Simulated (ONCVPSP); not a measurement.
# F: generating and testing an ONCV potential

Aim: build the potential from the settings below, then test how well it stands in for the atom: other configurations, scattering, ghost states and the plane-wave cutoff that it needs.

The numbers are computed with ONCVPSP 4.0.1.1 (patched build) (LDA (Perdew-Wang 92), scalar-relativistic, spin-unpolarised reference atom).

## Step 1: Starting point

Typed settings, in words:

| Property | Result |
| --- | --- |
| element | fluorine (F, Z = 9) |
| type | optimised norm-conserving Vanderbilt (ONCV) |
| frozen core | [He] |
| valence charge | 7 |
| reference configuration | 2s2 2p5 |
| partial waves | 2s: rc 0.75 bohr, ncon 4, nbas 7, qcut 9.7 1/bohr, 2 projectors, debl 1.7 Ha; 2p: rc 0.95 bohr, ncon 3, nbas 6, qcut 16.5 1/bohr, 3 projectors, debl 1.9 Ha; d scattering state at 0.17 Ha: rc 0.70 bohr, ncon 5, nbas 8, qcut 16.4 1/bohr, 2 projectors, debl 4 Ha |
| local potential | polynomial inside 0.50 bohr (lpopt 5, dvloc0 4 Ha) |
| core correction | Teter function, fcfact 4.25, rcfact 1.65 |

The outer shells as boxes (Hund's rule for the drawing; the calculation is spin-unpolarised):

```
[He] core
2s [↑↓]
2p [↑↓][↑↓][↑ ]
```

The nodes and maxima of the atom's own shells, from an earlier all-electron run, set the scale for the radii.

All-electron outer shells of the reference configuration (LDA (PZ), scalar-relativistic, ld1.x):

| shell | level (eV) | outermost node (bohr) | outermost maximum (bohr) |
| --- | --- | --- | --- |
| 1s | -658.96 | – | 0.12 |
| 2s | -29.65 | 0.24 | 0.77 |
| 2p | -11.29 | – | 0.71 |

## Step 2: Generating the potential

File F.dat:

```
# ATOM AND REFERENCE CONFIGURATION
# atsym  z   nc   nv     iexc    psfile
  F 9.00    1    2  -001012      upf
#
#   n    l    f
    1    0    2.00
    2    0    2.00
    2    1    5.00
#
# PSEUDOPOTENTIAL AND OPTIMIZATION
# lmax
    2
#
#   l,   rc,      ep,       ncon, nbas, qcut
    0    0.75    0.00    4    7    9.70
    1    0.95    0.00    3    6   16.50
    2    0.70    0.17    5    8   16.40
#
# LOCAL POTENTIAL
# lloc, lpopt,  rc(5),   dvloc0
    4    5    0.50    4.00
#
# VANDERBILT-KLEINMAN-BYLANDER PROJECTORs
# l, nproj, debl
    0    2    1.70
    1    3    1.90
    2    2    4.00
#
# MODEL CORE CHARGE
# icmod, fcfact, rcfact
    3    4.25    1.65
#
# LOG DERIVATIVE ANALYSIS
# epsh1, epsh2, depsh
   -3.00    5.00    0.02
#
# OUTPUT GRID
# rlmax, drl
    6.00    0.01
#
# TEST CONFIGURATIONS
# ncnf
    4
# nvcnf
#   n    l    f
    2
    2    0    2.00
    2    1    4.00
#
    2
    2    0    2.00
    2    1    3.00
#
    2
    2    0    2.00
    2    1    2.00
#
    2
    2    0    2.00
    2    1    4.50
#
```

The run is started by

```
$ oncvpsp.x < F.dat > F.out
```

Output in F.out (without the consistency checks and plot data):

```text
ONCVPSP  (Optimized Norm-Conservinng Vanderbilt PSeudopotential)
scalar-relativistic version 4.0.1.1, modified

#   n    l    f        energy (Ha)
    1    0    2.00    -2.4215805E+01
    2    0    2.00    -1.0895829E+00
    2    1    5.00    -4.1509348E-01

Reference configufation results
  iterations    19
  all-electron total energy (Ha)   -9.91888721D+01

Begin loop to  construct optimized pseudo wave functions
and semi-local pseudopoentials for all angular momenta

   Wellstate for l =  0  n =  3
     eigenvalue =   0.6104
     asymptotic potential =   1.1104
     half-point radius =  2.9795

Calculating optimized projector #   1

 for l=   0

    Fraction of norm inside rc  0.321277
    Optimizing pswf for qcut=   9.69 a_B^-1,  ecut=  46.90 Ha
    Residual kinetic energy error=  1.91D-03 Ha

    Energy error per electron        Cutoff
         Ha          eV             Ha
         0.01000     0.27211       35.27
         0.00100     0.02721       55.38
         0.00010     0.00272      188.31
         0.00001     0.00027      226.12

Calculating optimized projector #   2

 for l=   0

    Fraction of norm inside rc  0.060154
    Optimizing pswf for qcut=   9.69 a_B^-1,  ecut=  46.90 Ha
    Residual kinetic energy error=  4.83D-04 Ha

    Energy error per electron        Cutoff
         Ha          eV             Ha
         0.01000     0.27211       25.41
         0.00100     0.02721       42.23
         0.00010     0.00272       87.37
         0.00001     0.00027      270.70

   Wellstate for l =  1  n =  3
     eigenvalue =   1.4849
     asymptotic potential =   1.9849
     half-point radius =  2.2252

   Wellstate for l =  1  n =  4
     eigenvalue =   3.3849
     asymptotic potential =   3.8849
     half-point radius =  2.5306

Calculating optimized projector #   1

 for l=   1

    Fraction of norm inside rc  0.491753
    Optimizing pswf for qcut=  16.49 a_B^-1,  ecut= 135.89 Ha
    Residual kinetic energy error=  1.56D-08 Ha

    Energy error per electron        Cutoff
         Ha          eV             Ha
         0.01000     0.27211       55.48
         0.00100     0.02721       74.59
         0.00010     0.00272       90.61
         0.00001     0.00027      103.89

Calculating optimized projector #   2

 for l=   1

    Fraction of norm inside rc  0.146438
    Optimizing pswf for qcut=  16.49 a_B^-1,  ecut= 135.89 Ha
    Residual kinetic energy error=  8.40D-09 Ha

    Energy error per electron        Cutoff
         Ha          eV             Ha
         0.01000     0.27211       52.48
         0.00100     0.02721       73.70
         0.00010     0.00272       91.52
         0.00001     0.00027      105.52

Calculating optimized projector #   3

 for l=   1

    Fraction of norm inside rc  0.070801
    Optimizing pswf for qcut=  16.49 a_B^-1,  ecut= 135.89 Ha
    Residual kinetic energy error=  2.06D-08 Ha

    Energy error per electron        Cutoff
         Ha          eV             Ha
         0.01000     0.27211       52.82
         0.00100     0.02721       74.96
         0.00010     0.00272       93.51
         0.00001     0.00027      108.28

   Wellstate for l =  2  n =  3
     eigenvalue =   0.1700
     asymptotic potential =   0.6700
     half-point radius = 13.9098

   Wellstate for l =  2  n =  4
     eigenvalue =   4.1700
     asymptotic potential =   4.6700
     half-point radius =  2.1699

Calculating optimized projector #   1

 for l=   2

    Fraction of norm inside rc  0.000015
    Optimizing pswf for qcut=  16.39 a_B^-1,  ecut= 134.26 Ha
    Residual kinetic energy error=  8.67D-10 Ha

    Energy error per electron        Cutoff
         Ha          eV             Ha
         0.01000     0.27211        0.37
         0.00100     0.02721        1.04
         0.00010     0.00272        4.63
         0.00001     0.00027       15.10

Calculating optimized projector #   2

 for l=   2

    Fraction of norm inside rc  0.029455
    Optimizing pswf for qcut=  16.39 a_B^-1,  ecut= 134.26 Ha
    Residual kinetic energy error=  3.73D-06 Ha

    Energy error per electron        Cutoff
         Ha          eV             Ha
         0.01000     0.27211       26.99
         0.00100     0.02721       55.21
         0.00010     0.00272       90.47
         0.00001     0.00027      122.64

Construct Vanderbilt / Kleinmman-Bylander projectors

B matrix Hermiticity error, ll=   0
   1   2    1.0311E-04

  Orthonormal projector coefficients  2.5321E+01  8.0575E+00

B matrix Hermiticity error, ll=   1
   1   2    1.4529E-04
   1   3   -2.3564E-04
   2   3    8.6099E-05

  Orthonormal projector coefficients -8.7418E+00 -2.9162E+00 -4.2261E-01

B matrix Hermiticity error, ll=   2
   1   2    9.0666E-07

  Orthonormal projector coefficients -1.1924E+01 -1.9493E+00

Model core correction analysis
  based on d2Exc/dn_idn_j

d2excae - all-electron derivatives

   -5.259464D-02   -4.621382D-02
   -4.621484D-02   -4.506321D-02

d2excps - pseudofunction derivatives with no core correction

   -5.348516D-02   -4.925892D-02
   -4.925962D-02   -4.822049D-02

rms 2nd derivative error    2.706696E-03

rmatch, rhocmatch    0.3180   22.1034

Teter function model core charge with specified parameters

d2excps - pseudofunction derivatives with core correction

   -5.153614D-02   -4.659587D-02
   -4.659686D-02   -4.441278D-02

rms 2nd derivative error    6.773820E-04

Pseudoatom total energy  -24.169040

Diagnostic tests using Vanderbilt-Kleinman-Bylander pseudopotentials
  1 or more projectors used as specified by nproj input data

   l    rcore       rmatch      e in        delta e   norm test  slope test

   0   0.7525286   0.7753770  -1.0895829  -0.0000296   1.0000626   1.0007043
   0   0.7525286   0.7753770   0.6104171   0.0000201   1.0002260   1.0002260

   1   0.9502639   0.9791160  -0.4150935  -0.0000208   1.0000505   1.0000455
   1   0.9502639   0.9791160   1.4849065  -0.0000149   1.0001811   1.0001811
   1   0.9502639   0.9791160   3.3849065  -0.0000142   1.0002712   1.0002712

   2   0.7004018   0.7216675   0.1700000  -0.0006526   1.0001634   1.0001634
   2   0.7004018   0.7216675   4.1700000  -0.0008777   1.0002637   1.0002637

 Testing for bound ghosts
   n   l    E NL Schr. Eq   E Basis Diag.   E Cutoff

   1   0       -1.089612       -1.012860    329.40

   2   1       -0.415114       -0.377994    245.12

 Testing for highly-localized positive-energy ghosts
       l    <radius>/rc     E Basis Diag.   E Cutoff

Test configuration 0

   n   l     f        eae           eps        diff
   1   0  2.0000  -24.21580463
   2   0  2.0000   -1.08958287   -1.08961249   -2.96D-05
   2   1  5.0000   -0.41509348   -0.41511431   -2.08D-05

    Total energies and differences
      AE_ref= -9.91888721D+01  AE_tst= -9.91888721D+01  dif=  0.00D+00
      PS_ref= -2.41690405D+01  PS_tst= -2.41690405D+01  dif=  5.68D-14
      PSP excitation error= -5.68D-14

Test configuration 1

   n   l     f        eae           eps        diff
   1   0  2.0000  -24.97733168
   2   0  2.0000   -1.73003278   -1.73018619   -1.53D-04
   2   1  4.0000   -1.04586209   -1.04571898    1.43D-04

    Total energies and differences
      AE_ref= -9.91888721D+01  AE_tst= -9.84701333D+01  dif=  7.19D-01
      PS_ref= -2.41690405D+01  PS_tst= -2.34502899D+01  dif=  7.19D-01
      PSP excitation error= -1.17D-05

Test configuration 2

   n   l     f        eae           eps        diff
   1   0  2.0000  -25.93603064
   2   0  2.0000   -2.48476370   -2.48476940   -5.71D-06
   2   1  3.0000   -1.80514109   -1.80429905    8.42D-04

    Total energies and differences
      AE_ref= -9.91888721D+01  AE_tst= -9.70546157D+01  dif=  2.13D+00
      PS_ref= -2.41690405D+01  PS_tst= -2.20351335D+01  dif=  2.13D+00
      PSP excitation error=  3.49D-04

Test configuration 3

   n   l     f        eae           eps        diff
   1   0  2.0000  -27.07676834
   2   0  2.0000   -3.33555757   -3.33474553    8.12D-04
   2   1  2.0000   -2.67718527   -2.67457753    2.61D-03

    Total energies and differences
      AE_ref= -9.91888721D+01  AE_tst= -9.48224572D+01  dif=  4.37D+00
      PS_ref= -2.41690405D+01  PS_tst= -1.98045000D+01  dif=  4.36D+00
      PSP excitation error=  1.87D-03

Test configuration 4

   n   l     f        eae           eps        diff
   1   0  2.0000  -24.57046056
   2   0  2.0000   -1.39382408   -1.39392968   -1.06D-04
   2   1  4.5000   -0.71295680   -0.71293553    2.13D-05

    Total energies and differences
      AE_ref= -9.91888721D+01  AE_tst= -9.89084297D+01  dif=  2.80D-01
      PS_ref= -2.41690405D+01  PS_tst= -2.38885753D+01  dif=  2.80D-01
      PSP excitation error= -2.28D-05
```

Run time: 2.9 s. Hardware: 1 thread of Intel Xeon 6975P-C, shared host.

Partial waves on a coarse radial grid (AE all-electron, PS pseudo):

```tsv
r (bohr)	2p AE	2p PS	2s AE	2s PS
0.047	0.0387	0.0201	-0.3682	0.0495
0.095	0.1283	0.0790	-0.4510	0.1043
0.142	0.2369	0.1676	-0.3747	0.1650
0.190	0.3520	0.2794	-0.2166	0.2350
0.237	0.4594	0.3985	-0.0303	0.3110
0.285	0.5585	0.5185	0.1640	0.3949
0.332	0.6428	0.6255	0.3425	0.4822
0.380	0.7153	0.7180	0.5048	0.5752
0.427	0.7731	0.7892	0.6405	0.6674
0.475	0.8195	0.8423	0.7548	0.7586
0.522	0.8538	0.8772	0.8437	0.8397
0.570	0.8786	0.8986	0.9130	0.9089
0.617	0.8942	0.9091	0.9620	0.9600
0.665	0.9024	0.9121	0.9953	0.9947
0.712	0.9041	0.9096	1.0137	1.0136
0.760	0.9005	0.9030	1.0206	1.0205
0.807	0.8925	0.8934	1.0174	1.0173
0.855	0.8807	0.8809	1.0060	1.0060
0.902	0.8662	0.8662	0.9884	0.9883
0.950	0.8491	0.8491	0.9653	0.9652
0.997	0.8305	0.8305	0.9386	0.9386
1.045	0.8101	0.8101	0.9084	0.9084
1.092	0.7892	0.7891	0.8767	0.8767
1.140	0.7670	0.7670	0.8429	0.8428
1.187	0.7449	0.7448	0.8089	0.8088
1.235	0.7220	0.7220	0.7737	0.7737
```

Densities times 4π (e/bohr³); a dash where the program caps the true core:

```tsv
r (bohr)	pseudo valence	true core	model core
0.047	3.123	–	91.56
0.142	9.656	–	74.39
0.237	17.57	85.97	48.63
0.332	21.97	17.6	25.08
0.427	21.97	3.686	9.825
0.522	19.3	0.791	2.729
0.617	15.7	0.1725	0.4594
0.712	12.22	0.0382	0.02826
0.807	9.309	0.008569	0.0004416
0.902	7.014	0.001935	0.001727
0.997	5.242	0.0004417	0.0001844
1.092	3.901	0.0001025	4.421e-05
1.187	2.898	2.393e-05	7.158e-05
```

## Step 3: Transferability, from the output's test configurations

Excitation and ionisation energies from 2s2 2p5, with the error of the potential.

```csv
valence configuration,charge,ΔE all-electron (eV),error AE − PS (meV)
2s2 2p4,+1,19.558,-0.3
2s2 2p3,+2,58.076,+9.5
2s2 2p2,+3,118.816,+51
2s2 2p4.5,+0.5,7.631,-0.6
```

## Step 4: Scattering by logarithmic derivatives

Taken from the files of the generation run. The phase is arctan(r·R′/R) of the radial function R, unwrapped, with energies in Ha. A pole is an energy at which the radial function vanishes at the test radius. The pseudo phase is shifted by a multiple of π to meet the all-electron one at the reference energy. Levels narrower than the energy grid can be missing from the poles. The last column is the largest difference on the grid between −0.5 and +0.5 Ha.

| channel | radius (bohr) | reference (Ha) | poles AE | poles PS | window around the reference with phases within 0.05 rad (Ha) | largest difference near zero (rad) |
| --- | --- | --- | --- | --- | --- | --- |
| s | 0.76 | -1.09 | none | none | the whole range | 0.000 |
| p | 0.96 | -0.42 | 2.50 | 2.50 | the whole range | 0.000 |
| d | 0.71 | 0.17 | none | none | the whole range | 0.000 |

Phases (rad) along the scan:

```tsv
E (Ha)	d AE	d PS	p AE	p PS
-2.98	1.027	1.027	0.589	0.589
-2.54	1.006	1.006	0.397	0.397
-2.10	0.985	0.985	0.139	0.139
-1.66	0.961	0.961	-0.177	-0.177
-1.22	0.934	0.934	-0.503	-0.503
-0.78	0.905	0.905	-0.782	-0.782
-0.34	0.874	0.874	-0.996	-0.996
0.10	0.838	0.838	-1.154	-1.154
0.54	0.799	0.799	-1.272	-1.272
0.98	0.755	0.755	-1.362	-1.362
1.42	0.707	0.707	-1.435	-1.435
1.86	0.652	0.652	-1.496	-1.496
2.30	0.591	0.591	-1.548	-1.548
2.74	0.523	0.523	-1.595	-1.595
3.18	0.447	0.447	-1.640	-1.640
3.62	0.363	0.362	-1.682	-1.682
4.06	0.270	0.270	-1.725	-1.725
4.50	0.169	0.169	-1.770	-1.770
4.94	0.061	0.061	-1.819	-1.819
```

## Step 5: Plane-wave cutoff and ghosts

Read off the output, the cutoffs (Ha) at which the residual kinetic energy of the hardest occupied pseudo-wave falls to 1 and 0.1 mHa per electron: 75 Ha and 188 Ha.

The program's own ghost test: no bound ghost flagged; no localised positive-energy state flagged.

Cutoff (Ha) at which the first wave of each channel reaches a given error (Ha per electron):

```tsv
error	s	p	d
1.0e-02	35.3	55.5	0.4
3.2e-03	43.2	65.2	0.5
1.0e-03	55.4	74.6	1.0
3.2e-04	151.6	82.8	2.2
1.0e-04	188.3	90.6	4.6
3.2e-05	209.4	97.7	8.7
1.0e-05	226.1	103.9	15.1
```

## Step 6: Summary of results

| quantity | value |
| --- | --- |
| cutoffs for 1 and 0.1 mHa per electron, occupied waves | 75 Ha and 188 Ha |
| bound ghosts | none found |
| GHOST(+) flags | none at low energy |
| largest test error (AE − PS) | +51 meV, for 2s2 2p2 |
| largest phase difference near zero energy, channels read | 0.000 rad |
| rms error of d²Exc/dn², without and with the model core | 2.71 and 0.68 mHa |

By total energies transferability is fair: the largest error is 51 meV on 118.8 eV, for 2s2 2p2. That test lies far up in energy; among those under 40 eV, nearer to bonding, the largest error is 0.6 meV. By its cutoff, 75 Ha for the looser tolerance, it is very hard. The tighter tolerance needs 188 Ha, and converged work needs a cutoff nearer that. At the looser tolerance the 2p wave is the slowest; 2s needs 55 Ha. No bound ghost shows below the valence levels. Near zero energy the phases of the channels with partial waves agree within 0.001 rad. All of this concerns the isolated atom, not yet a solid.
